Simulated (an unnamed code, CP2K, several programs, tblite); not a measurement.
Energy against volume for AgScSe2 as one 4-atom ordering (R-3m) on the rocksalt lattice, at fixed shape and fractional coordinates, computed by several methods (PBE and r2SCAN, where shown, with plane waves in the unnamed code); the cell shown is that of r2SCAN. With free coordinates or axes held, a curve is too stiff, and on another method's shape its minimum isn't the method's own volume. Space group R-3m (No. 166), trigonal; a = 3.931 Å, c = 19.746 Å in the conventional setting, 22.02 Å³ an atom. Ag has 6 Se at 2.88 Å; Sc has 6 Se at 2.73 Å; Se has 3 Sc at 2.73 Å and 3 Ag at 2.88 Å. (Calculated; spin-unpolarised; the phase may be known or hypothetical.) Energies count from each curve's lowest point; fits are third-order Birch-Murnaghan.

```cif
data_structure
_symmetry_space_group_name_H-M 'R-3m:H'
_symmetry_Int_Tables_number 166
_cell_length_a 3.9308
_cell_length_b 3.9308
_cell_length_c 19.7463
_cell_angle_alpha 90.000
_cell_angle_beta 90.000
_cell_angle_gamma 120.000
_cell_volume 264.22
loop_
_atom_site_label
_atom_site_type_symbol
_atom_site_symmetry_multiplicity
_atom_site_Wyckoff_symbol
_atom_site_fract_x
_atom_site_fract_y
_atom_site_fract_z
_atom_site_occupancy
Ag1 Ag 3 a 0.00000 0.00000 0.00000 1
Sc1 Sc 3 b 0.66667 0.33333 0.83333 1
Se1 Se 6 c 0.33333 0.66667 0.91005 1
```

light PBE (260 eV, its own mesh), on the shape of the cell shown:
```
V (Å³/atom)  E (meV/atom)
     20.257         57.21
     21.138         15.51
     22.019          0.00
     22.899          5.27
     23.780         15.94
     24.661         41.03
```
The points scatter about a smooth fit, as a low cutoff and a light mesh can make them, so no fit is quoted.

Problem. PBE, on the shape of its own relaxed cell, gives
```tsv
V (Å³/atom)	E (meV/atom)
20.973	19.41
21.643	4.64
22.312	0.00
22.982	3.96
23.651	15.22
```
What equilibrium volume and bulk modulus follow?

Solution. V₀ = 22.32 Å³ an atom and B₀ = 68 GPa.

PBE/SZV (CP2K), on the shape of the cell shown:
```tsv
V (Å³/atom)	E (meV/atom)
19.376	166.75
20.697	57.93
22.019	7.82
23.340	0.00
24.661	22.73
```
V₀ = 22.96 Å³ an atom and B₀ = 70 GPa.

r2SCAN, on the shape of its own relaxed cell:
```
V (Å³/atom)  E (meV/atom)
     20.697         20.83
     21.358          4.95
     22.019          0.00
     22.679          4.32
     23.340         16.54
```
V₀ = 22.02 Å³ an atom and B₀ = 75 GPa.

GFN1-xTB (tblite), on the shape of the cell shown, as a cluster of 108 atoms at the zone centre:

| V (Å³/atom) | E (meV/atom) |
| --- | --- |
| 19.376 | 0.00 |
| 20.697 | 21.95 |
| 22.019 | 72.50 |
| 23.340 | 143.53 |
| 24.661 | 229.19 |

This method gives a far smaller gap than DFT, or none.
The lowest point is an end point, so the minimum isn't bracketed.

The runs are scalar-relativistic, without spin-orbit coupling.

Wall-clock times, where recorded: PBE single point in the unnamed code (11 runs, 4 atoms), 1.1 to 3.4 s each on 2 threads; r2SCAN single point in the unnamed code (5 runs, 4 atoms), 7.3 to 9 s each on 2 threads. They ran on Arm Neoverse V1. The times give a sense of scale, and aren't a controlled comparison. The hosts were shared with other jobs. The unnamed code was a development build.
